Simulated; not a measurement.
# Ga2PN: the band gap up the ladder of functionals

The task here is to estimate one member of a computed series from the others.

The runs shown are made with an electronic-structure code. PAW datasets, plane waves. (Calculated; spin-unpolarised; the phase may be known or hypothetical.)

## Starting point

The cell was relaxed beforehand with r2SCAN.

The symmetry is Cm (No. 8, monoclinic); conventional cell a = 11.605 Å, b = 3.522 Å, c = 6.110 Å, β = 100.7°, 15.34 Å³ an atom. Near N stand 4 Ga at 1.97–2.05 Å; near P stand 4 Ga at 2.29–2.34 Å; near N stand 4 Ga at 1.95–2.05 Å; near Ga stand 2 N at 2.05 Å and 2 P at 2.30–2.34 Å.

Structure file:

```cif
data_structure
_symmetry_space_group_name_H-M 'Cm'
_symmetry_Int_Tables_number 8
_cell_length_a 11.6051
_cell_length_b 3.5221
_cell_length_c 6.1096
_cell_angle_alpha 90.000
_cell_angle_beta 100.671
_cell_angle_gamma 90.000
_cell_volume 245.41
loop_
_atom_site_label
_atom_site_type_symbol
_atom_site_symmetry_multiplicity
_atom_site_Wyckoff_symbol
_atom_site_fract_x
_atom_site_fract_y
_atom_site_fract_z
_atom_site_occupancy
N1 N 2 a 0.49596 0.50000 0.98157 1
P1 P 2 a 0.00317 0.50000 0.50692 1
N2 N 2 a 0.25703 0.00000 0.76753 1
P2 P 2 a 0.24460 0.50000 0.23829 1
Ga1 Ga 2 a 0.04291 0.50000 0.14433 1
Ga2 Ga 2 a 0.08178 0.00000 0.72539 1
Ga3 Ga 2 a 0.32327 0.50000 0.91202 1
Ga4 Ga 2 a 0.30127 0.00000 0.47395 1
```

Set-up of the first run:

File input.yaml:

```yaml
crystal:
  lattice:
    - [5.8024289149, -1.7610564467, -0.0369230441]
    - [5.8024289149, 1.7610564467, -0.0369230441]
    - [-1.0930627055, 0.0, 6.0110725293]
  atoms:
    - { symbol: "N", position: [0.0040371409, 0.0040371409, 0.018431278] }
    - { symbol: P, position: [0.4968269038, 0.4968269038, 0.4930806498] }
    - { symbol: "N", position: [0.7429741073, 0.7429741073, 0.2324749873] }
    - { symbol: P, position: [0.2553970937, 0.2553970937, 0.7617094326] }
    - { symbol: Ga, position: [0.4570858638, 0.4570858638, 0.8556682768] }
    - { symbol: Ga, position: [0.9182225174, 0.9182225174, 0.2746083372] }
    - { symbol: Ga, position: [0.1767313572, 0.1767313572, 0.0879811994] }
    - { symbol: Ga, position: [0.6987250159, 0.6987250159, 0.526045839] }
kpoints:
  mp_grid: { grid: [8, 8, 4] }
  band_path:
    path:
      - [[0.0, 0.0, 0.0], [-0.2738451889263, 0.2738451889263, -1.234982055759e-17]]
      - [[0.2738451889263, 0.7261548110737, 1.041732729189e-16], [0.5, 0.5, 1.041732729189e-16], [0.0, 0.0, 0.0], [0.5, 0.5, -0.5], [0.2654584836134, 0.7345415163866, -0.5]]
      - [[-0.2654584836134, 0.2654584836134, -0.5], [-6.425192980937e-19, -6.425192980937e-19, -0.5], [0.0, 0.0, 0.0]]
      - [[-1.92143424934e-18, 0.5, -0.5], [0.0, 0.0, 0.0], [1.604418714077e-18, 0.5, 4.544825282278e-17]]
    npoints: 10
hamiltonian:
  xc: pbe
scf:
  occupations: { method: fermi_dirac, width: 0.02 }
  n_extra_bands: 6
output:
  forces: true
  stress: true
  eigenvalues: true
```

Command:

```sh
$ dft run input.yaml --threads 4 --pin off --max-ram 6451MiB --backend cpu --events-out ev --progress --plain --runs-dir out
```

Steps of the session up to this table: PBE bands along the symmetry lines; r2SCAN at the same geometry; HSE06 at the same geometry; Single point with PBE+SOC; PBE0 at the same geometry.

One table of the session follows, with a row left open; its other results are not shown here.

```
  level  gap (eV)
    PBE      0.30
 r2SCAN      0.63
  HSE06      1.15
PBE+SOC      0.30
   PBE0         ?
```

Estimate the missing values for PBE0.

As computed: gap (eV): 1.82. In the column «gap (eV)» it is the highest.

Meshes: PBE 8×8×4, r2SCAN 8×8×4, HSE06 4×4×4, PBE+SOC 8×8×4, PBE0 4×4×4

PBE reaches 26 % of the HSE06 value, and r2SCAN 55 %. PBE0 lies 0.67 eV above HSE06, which differs from it by screening the long-range exchange.

To keep in mind: Warnings in the runs' records: stress exchange threshold loose, stress scf threshold loose.

Cost: 5 timed runs behind this (inputs of 8 atoms) needed 21 s to 4.1 min of wall time each (median 2.4 min), on 4 threads of Arm Neoverse V1. Of these: PBE band structure, 21 s; r2SCAN single point, 34 s; HSE06 single point, 3.9 min; PBE0 single point, 4.1 min. This isn't a like-for-like benchmark. The hosts were shared, so the times are rough. The program was a development build.
